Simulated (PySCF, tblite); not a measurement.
**C3H5F5Ge: geometry, infrared bands and NMR shifts**

What infrared bands and NMR shifts should C3H5F5Ge (`[CH3][GeH2][C](F)(F)C(F)(F)F`) show?

The runs use tblite 0.8.0 and PySCF 2.14.0, with density-fitted response routines of our own; the level of theory stands in each step. All values are computed, except where a source is named. Atoms count from 0, in the outputs and in this text.

**1. Starting geometry**

14 atoms, charge 0, multiplicity 1; geometry from: force field or distance geometry start.

Bonds of the start (Å): C0–Ge1 1.93, Ge1–C2 1.93, C2–F3 1.38, C2–F4 1.38, C2–C5 1.50, C5–F6 1.38, C5–F7 1.40, C5–F8 1.38, C0–H9 1.11, C0–H10 1.11, C0–H11 1.13, Ge1–H12 1.55, Ge1–H13 1.55.

**2. Geometry optimisation with GFN2-xTB**

What the job is given:

```
{"job": {"kind": "relax", "xc": "GFN2-xTB", "basis": "xTB"}, "charge": 0, "multiplicity": 1}
C      1.719900     0.657000     0.561500
Ge     0.884800    -0.655700    -0.585300
C     -1.039500    -0.687500    -0.457900
F     -1.419400    -1.922400     0.040300
F     -1.540500    -0.656400    -1.745200
C     -1.606600     0.450100     0.332200
F     -2.982000     0.323400     0.336500
F     -1.151800     0.412200     1.659400
F     -1.297400     1.682100    -0.195800
H      2.685900     0.232100     0.896900
H      1.886400     1.621300     0.039800
H      1.082000     0.912000     1.455600
H      1.329800    -0.288000    -2.024500
H      1.447700    -2.080700    -0.335500
```

Run with:

```console
OMP_NUM_THREADS=1 python probes_run.py task.json out
```

This one command runs all jobs of the session in turn.

What it wrote:

```text
step      E/eV     max force
  0    -939.89511    2.414
  1    -940.19751    1.323
  2    -940.31165    0.958
  3    -940.34659    0.487
  4    -940.36915    0.385
  5    -940.37875    0.319
  6    -940.39774    0.385
  7    -940.40929    0.318
  8    -940.41652    0.163
  9    -940.42003    0.150
 10    -940.42376    0.199
 11    -940.42784    0.239
 12    -940.43069    0.148
 13    -940.43213    0.112
 14    -940.43328    0.106
 15    -940.43488    0.158
 16    -940.43676    0.171
 17    -940.43836    0.100
 18    -940.43949    0.092
 19    -940.44050    0.106
 20    -940.44170    0.129
 21    -940.44288    0.104
 22    -940.44375    0.074
 23    -940.44451    0.080
 24    -940.44550    0.125
 25    -940.44678    0.149
 26    -940.44807    0.113
 27    -940.44910    0.078
 28    -940.44998    0.079
 29    -940.45098    0.112
 30    -940.45213    0.112
 31    -940.45312    0.080
 32    -940.45386    0.069
 33    -940.45463    0.074
 34    -940.45568    0.112
 35    -940.45703    0.121
 36    -940.45842    0.110
 37    -940.45968    0.093
 38    -940.46097    0.109
 39    -940.46242    0.121
 40    -940.46371    0.138
 41    -940.46530    0.127
 42    -940.46663    0.074
 43    -940.46763    0.076
 44    -940.46828    0.066
 45    -940.46893    0.056
 46    -940.46935    0.048
 47    -940.46983    0.069
 48    -940.47041    0.090
 49    -940.47103    0.086
 50    -940.47158    0.070
 51    -940.47205    0.053
 52    -940.47254    0.057
 53    -940.47294    0.071
 54    -940.47353    0.091
 55    -940.47419    0.098
 56    -940.47498    0.089
 57    -940.47581    0.071
 58    -940.47672    0.076
 59    -940.47772    0.078
 60    -940.47866    0.080
 61    -940.47942    0.066
 62    -940.47997    0.059
 63    -940.48046    0.054
 64    -940.48099    0.065
 65    -940.48136    0.054
 66    -940.48116    0.112
 67    -940.48184    0.040
 68    -940.48201    0.040
 69    -940.48278    0.055
 70    -940.48300    0.048
 71    -940.48329    0.032
 72    -940.48344    0.031
 73    -940.48367    0.053
 74    -940.48392    0.052
 75    -940.48414    0.069
 76    -940.48437    0.041
 77    -940.48463    0.029
 78    -940.48486    0.043
 79    -940.48499    0.029
 80    -940.48509    0.020
 81    -940.48515    0.020
 82    -940.48536    0.038
 83    -940.48564    0.049
 84    -940.48595    0.047
 85    -940.48617    0.044
 86    -940.48637    0.049
 87    -940.48667    0.054
 88    -940.48724    0.076
 89    -940.48823    0.087
 90    -940.48958    0.114
 91    -940.49143    0.126
 92    -940.49434    0.140
 93    -940.49674    0.174
 94    -940.49921    0.221
 95    -940.50357    0.238
 96    -940.50822    0.179
 97    -940.51024    0.140
 98    -940.51259    0.154
 99    -940.51495    0.089
100    -940.51106    0.276
101    -940.51634    0.069
102    -940.51681    0.038
103    -940.51742    0.062
104    -940.51772    0.042
105    -940.51810    0.047
106    -940.51827    0.045
107    -940.51851    0.045
108    -940.51877    0.037
109    -940.51906    0.063
110    -940.51933    0.035
111    -940.51958    0.025
112    -940.51968    0.031
113    -940.51976    0.019
114    -940.51981    0.018
115    -940.51983    0.014
116    -940.51986    0.015
117    -940.51987    0.011
118    -940.51988    0.007
```

Step by step: (not every step is listed)

```tsv
step	energy from step 0 (eV)	largest force (eV/Å)
0	0.0000	2.4145
1	-0.3024	1.3230
2	-0.4165	0.9578
3	-0.4515	0.4874
4	-0.4740	0.3848
5	-0.4836	0.3194
6	-0.5026	0.3847
7	-0.5142	0.3183
8	-0.5214	0.1630
18	-0.5444	0.0918
28	-0.5549	0.0790
38	-0.5659	0.1088
48	-0.5753	0.0905
58	-0.5816	0.0758
68	-0.5869	0.0398
78	-0.5897	0.0435
88	-0.5921	0.0756
98	-0.6175	0.1538
108	-0.6237	0.0375
113	-0.6246	0.0194
114	-0.6247	0.0181
115	-0.6247	0.0142
116	-0.6247	0.0148
117	-0.6248	0.0109
118	-0.6248	0.0067
```

Distances of close pairs at the start and the end, largest changes first:

```tsv
bond	before (Å)	after (Å)	change (Å)
Ge1–C2	1.929	2.010	+0.082
C5–F7	1.403	1.339	-0.065
C5–F6	1.381	1.326	-0.055
Ge1–H12	1.551	1.498	-0.053
Ge1–H13	1.552	1.500	-0.052
C0–H11	1.128	1.088	-0.039
C0–Ge1	1.933	1.961	+0.028
C5–F8	1.376	1.348	-0.028
```

The end geometry stands in the next job.

**3. Infrared spectrum with GFN2-xTB**

What the job is given:

```
{"job": {"kind": "ir", "xc": "GFN2-xTB", "basis": "xTB"}, "charge": 0, "multiplicity": 1}
C      1.764260     0.486157     0.792229
Ge     0.946151    -0.508535    -0.686931
C     -1.011620    -0.790027    -0.327382
F     -1.232915    -1.688698     0.668603
F     -1.636551    -1.283724    -1.429854
C     -1.644989     0.533953     0.052972
F     -2.969974     0.580872     0.051215
F     -1.219487     0.899415     1.268590
F     -1.201319     1.479421    -0.799339
H      2.844578     0.498356     0.680435
H      1.408021     1.513544     0.814399
H      1.520057     0.015104     1.742480
H      0.976113     0.175225    -2.019312
H      1.456999    -1.911535    -0.830271
```

What it wrote:

```text
mode    cm-1     km/mol
  1      32.9      0.40
  2      56.5      0.59
  3     112.3      3.26
  4     131.0      2.00
  5     166.3      1.01
  6     176.1      1.83
  7     197.6      3.36
  8     240.8      8.69
  9     269.9     25.32
 10     343.8      0.57
 11     387.7     15.37
 12     418.7     25.20
 13     477.4      8.86
 14     528.5      8.84
 15     531.7     19.05
 16     595.3     13.79
 17     614.7     23.68
 18     657.6    166.12
 19     670.4     21.59
 20     803.3    176.69
 21     820.6     75.94
 22     832.0     74.60
 23     899.8     40.73
 24    1032.6     54.86
 25    1055.3    364.74
 26    1094.1    263.15
 27    1122.0    134.97
 28    1220.8    128.91
 29    1320.9      8.89
 30    1428.5      2.93
 31    1438.3      1.50
 32    2002.8    173.34
 33    2060.4    394.98
 34    3005.2      5.44
 35    3012.8      7.14
 36    3030.4      7.97
```

Which atoms move in the most intense modes:

```tsv
cm⁻¹	km/mol	atoms
658	166.1	H13 41 %, H12 40 %
803	176.7	H9 29 %, H12 18 %, H11 17 %, H13 16 %
1055	364.7	C5 65 %, F8 18 %
1094	263.1	C5 47 %, C2 22 %, F7 15 %
1122	135.0	C5 44 %, C2 33 %
1221	128.9	C5 56 %, C2 31 %
2003	173.3	H13 59 %, H12 40 %
2060	395.0	H12 58 %, H13 40 %
```

**4. Nuclear shieldings: PBE0/pcSseg-1**

The job, as its differences from that of step 3:

```diff
@@ -1,2 +1,2 @@
-{"job": {"kind": "ir", "xc": "GFN2-xTB", "basis": "xTB"}, "charge": 0, "multiplicity": 1}
+{"job": {"kind": "nmr", "xc": "PBE0", "basis": "pcSseg-1"}, "charge": 0, "multiplicity": 1}
 C      1.764260     0.486157     0.792229
```

With the program's defaults for keys left out, this is: GIAO PBE0/pcSseg-1 NMR shielding, non-relativistic, gas phase.

What it wrote:

```text
coarse grid: 61816 points
cycle   1  E = -2692.1646558474  dE =  6.283e-01  |g| = 1.378e+00  |ddm| = 3.380e+00
cycle   2  E = -2691.8575268970  dE =  3.071e-01  |g| = 1.961e+00  |ddm| = 1.600e+00
cycle   3  E = -2692.4024275434  dE = -5.449e-01  |g| = 1.878e-01  |ddm| = 1.049e+00
cycle   4  E = -2692.4065077437  dE = -4.080e-03  |g| = 7.688e-02  |ddm| = 1.206e-01
cycle   5  E = -2692.4071616268  dE = -6.539e-04  |g| = 9.525e-03  |ddm| = 4.371e-02
cycle   6  E = -2692.4071757499  dE = -1.412e-05  |g| = 3.434e-03  |ddm| = 7.867e-03
cycle   7  E = -2692.4071772623  dE = -1.512e-06  |g| = 8.137e-04  |ddm| = 2.289e-03
final grid: 131544 points
cycle   8  E = -2692.4071584290  dE =  1.291e-08  |g| = 1.075e-03  |ddm| = 1.792e-03
cycle   9  E = -2692.4071582630  dE =  1.661e-07  |g| = 1.558e-03  |ddm| = 1.581e-03
cycle  10  E = -2692.4071585982  dE = -3.353e-07  |g| = 6.993e-05  |ddm| = 8.623e-04
cycle  11  E = -2692.4071585991  dE = -8.949e-10  |g| = 2.060e-05  |ddm| = 6.649e-05
converged SCF energy = -2692.4071585991

GIAO shielding tensors (ppm)
atom      isotropic    diamagn.    paramagn.     s11        s22        s33       span
  0 C      193.284     251.042     -57.758    188.003    193.180    198.669     10.666
  1 Ge    1467.635    2756.013   -1288.378   1392.903   1459.134   1550.869    157.966
  2 C       57.617     247.676    -190.059     36.742     63.401     72.708     35.966
  3 F      316.036     473.693    -157.657    199.857    341.449    406.801    206.945
  4 F      316.948     471.481    -154.533    197.414    334.861    418.569    221.156
  5 C       57.356     242.995    -185.639     51.027     55.920     65.121     14.094
  6 F      277.359     468.100    -190.740    203.141    281.787    347.149    144.008
  7 F      260.021     475.759    -215.738    181.648    267.217    331.199    149.551
  8 F      251.463     475.974    -224.511    171.495    245.448    337.447    165.952
  9 H       31.262      28.184       3.077     25.474     27.429     40.882     15.408
 10 H       30.841      30.504       0.337     25.203     29.453     37.866     12.663
 11 H       30.898      30.235       0.663     25.670     28.664     38.359     12.689
 12 H       27.353      29.236      -1.883     20.751     22.838     38.472     17.720
 13 H       27.587      29.000      -1.412     20.956     22.672     39.133     18.177
```

It took 40 s on 1 thread of Arm Neoverse V1, shared host; peak memory 1 GiB.

Shifts follow as δ = σ(reference) − σ, with reference shieldings (ppm) from runs at the same level and on the same kind of geometry: ¹H TMS 31.72, ¹³C TMS 186.9, ¹⁹F CFCl3 170.9, ⁷³Ge GeMe4 1331. The references are single molecules in the gas phase, so shifts against H2O, NH3, PH3, H3PO4 or CFCl3 are not on the usual liquid scales and can be off by tens of ppm. Atoms listed in one row are averaged.

```tsv
atoms	environment	σ (ppm)	δ (ppm)
C5	CF3 carbon	57.4	129.6
C2	fully substituted sp3 carbon bonded to 2 F and Ge	57.6	129.3
C0	methyl carbon bonded to Ge	193.3	-6.4
H12, H13	hydrogen on a germanium bonded to 2 C	27.47	4.25
H9, H10, H11	hydrogen on a methyl carbon bonded to Ge	31.00	0.72
Ge1	germanium bonded to 2 C, 2 H	1468	-137
F6, F7, F8	fluorine of a CF3 group	262.9	-92.0
F3, F4	fluorine of a CF2 group	316.5	-145.5
```

The run also stored atomic charges by several schemes (e):

```tsv
atoms	Mulliken	IAO	Hirshfeld	ESP fit
C0	-0.55	-0.68	-0.20	-0.57
Ge1	0.38	0.63	0.32	0.47
C2	0.20	0.30	0.07	0.13
F3, F4	-0.29	-0.28	-0.10	-0.16
C5	0.83	0.78	0.24	0.52
F6, F7, F8	-0.26	-0.27	-0.08	-0.17
```

Mayer bond orders: C0–Ge1 1.02, Ge1–C2 0.78, C2–F3 0.91, C2–F4 0.91, C2–C5 0.87, C5–F6 1.04, C5–F7 0.99, C5–F8 0.96.

Orbitals, density, ELF and potential are computed afterwards from the orbital file.

Frontier orbitals at PBE0/pcSseg-1, with the share of their density that lies nearest to each atom:

```tsv
orbital	energy (eV)	lies on
HOMO	-8.94	C2 29 %; F3, F4 about 14 % each; Ge1 14 %
LUMO	0.59	H12, H13 about 15 % each; Ge1 15 %; H9 11 %
```

ELF in a plane through or near 6 of the atoms.

Ten even steps from ' ' (0.00) to '@' (1.00):
```
                                                        
                                                        
                                                        
                                                        
                            ..--====..                  
                ::====    ::==##%%**..  ..::..          
              ::++##%%==  --##%%##**....**##++..        
        ..======**##%%++  ::++####**--++%%%%##::        
        ##@@@@@@..==--++..    ..==--::####%%##--        
      ..@@@@@@@@--..**##--....::%%%%**--**%%**::        
        **@@@@%%**####::..--##%%==##++..    ..          
          ----::--==::====..##%%::--==::..              
                ::--::--==..++##==##**%%%%==            
                ==##%%++----::..::%%==**%%==            
              ::%%@@@@@@@@++..  ::######==..            
              ::%%@@@@@@@@++..    ------..              
                ::**%%%%**::                            
                    ....                                
                                                        
                                                        
```
The map spans 11.1 Å across and 9.6 Å up, centred on the molecule. Atoms in the plane (x, y in Å): C0 (-1.9, 0.6), C2 (1.1, -0.6), F4 (2.0, -1.6), C5 (1.6, 0.7), F6 (2.9, 1.0), H9 (-2.9, 0.3).

log10 of the density (e/Å³) in the same plane.

Values, 10 rows by 14 columns:
```
-4.0 -4.0 -4.0 -4.0 -4.0 -4.0 -4.0 -4.0 -4.0 -4.0 -4.0 -4.0 -4.0 -4.0
-4.0 -4.0 -4.0 -4.0 -4.0 -4.0 -4.0 -4.0 -3.7 -4.0 -4.0 -4.0 -4.0 -4.0
-4.0 -4.0 -3.8 -2.9 -2.3 -2.3 -2.5 -1.5 -1.0 -1.7 -2.5 -2.9 -4.0 -4.0
-4.0 -3.7 -2.6 -1.6 -0.8 -0.6 -1.4 -0.3  0.8 -0.6 -0.2 -0.8 -2.5 -4.0
-4.0 -3.0 -1.6 -0.2  0.5  0.2 -1.0 -1.0  0.0  0.2  0.8  0.0 -2.0 -4.0
-4.0 -3.2 -1.8 -0.7 -0.3 -0.1 -0.1 -0.3  0.3 -0.2 -1.1 -1.5 -3.1 -4.0
-4.0 -4.0 -3.1 -2.2 -1.1 -0.2  0.8 -0.3 -0.1  0.8 -0.1 -2.0 -4.0 -4.0
-4.0 -4.0 -3.9 -2.6 -1.3 -0.3 -0.5 -1.3 -1.0 -0.1 -0.8 -2.4 -4.0 -4.0
-4.0 -4.0 -4.0 -3.3 -2.3 -1.7 -1.8 -2.4 -2.8 -2.5 -2.9 -4.0 -4.0 -4.0
-4.0 -4.0 -4.0 -4.0 -3.7 -3.4 -3.4 -3.8 -4.0 -4.0 -4.0 -4.0 -4.0 -4.0
```
The map spans 11.1 Å across and 9.6 Å up, centred on the molecule. Atoms in the plane (x, y in Å): C0 (-1.9, 0.6), C2 (1.1, -0.6), F4 (2.0, -1.6), C5 (1.6, 0.7), F6 (2.9, 1.0), H9 (-2.9, 0.3).

On the surface of density 0.002 e/bohr³ the electrostatic potential runs from -0.61 V near F4 to 1.28 V near H12.

**5. Results**

```
                                                                 quantity                   value
                                strongest single infrared mode (GFN2-xTB)   2060 cm⁻¹, 395 km/mol
                                             zero-point energy (GFN2-xTB)           46.9 kcal/mol
                                   ¹³C shifts against TMS (PBE0/pcSseg-1)  129.6, 129.3, -6.4 ppm
   ¹H shifts against TMS (PBE0/pcSseg-1, means over atoms taken as alike)          4.25, 0.72 ppm
                                ⁷³Ge shifts against GeMe4 (PBE0/pcSseg-1)                -137 ppm
¹⁹F shifts against CFCl3 (PBE0/pcSseg-1, means over atoms taken as alike)       -92.0, -145.5 ppm
                                    surface potential, least and greatest      -0.61 V and 1.28 V
```

The optimisation took 118 steps and gained 0.625 eV; among the close pairs (by a distance rule), Ge1–C2 changed most, from 1.929 to 2.010 Å. No mode is imaginary among the 36: a minimum at this level. The strongest single mode, at 2060 cm⁻¹, moves mainly H12 and H13. Unscaled tight-binding wavenumbers are off by several per cent, some by more. Its intensities can rank the bands wrongly. At PBE0/pcSseg-1: The largest span, 214 ppm, is at F3, F4, where the paramagnetic term is -156 ppm. Spin-orbit coupling is left out, which matters for shieldings and couplings at and beside the heavy atoms.
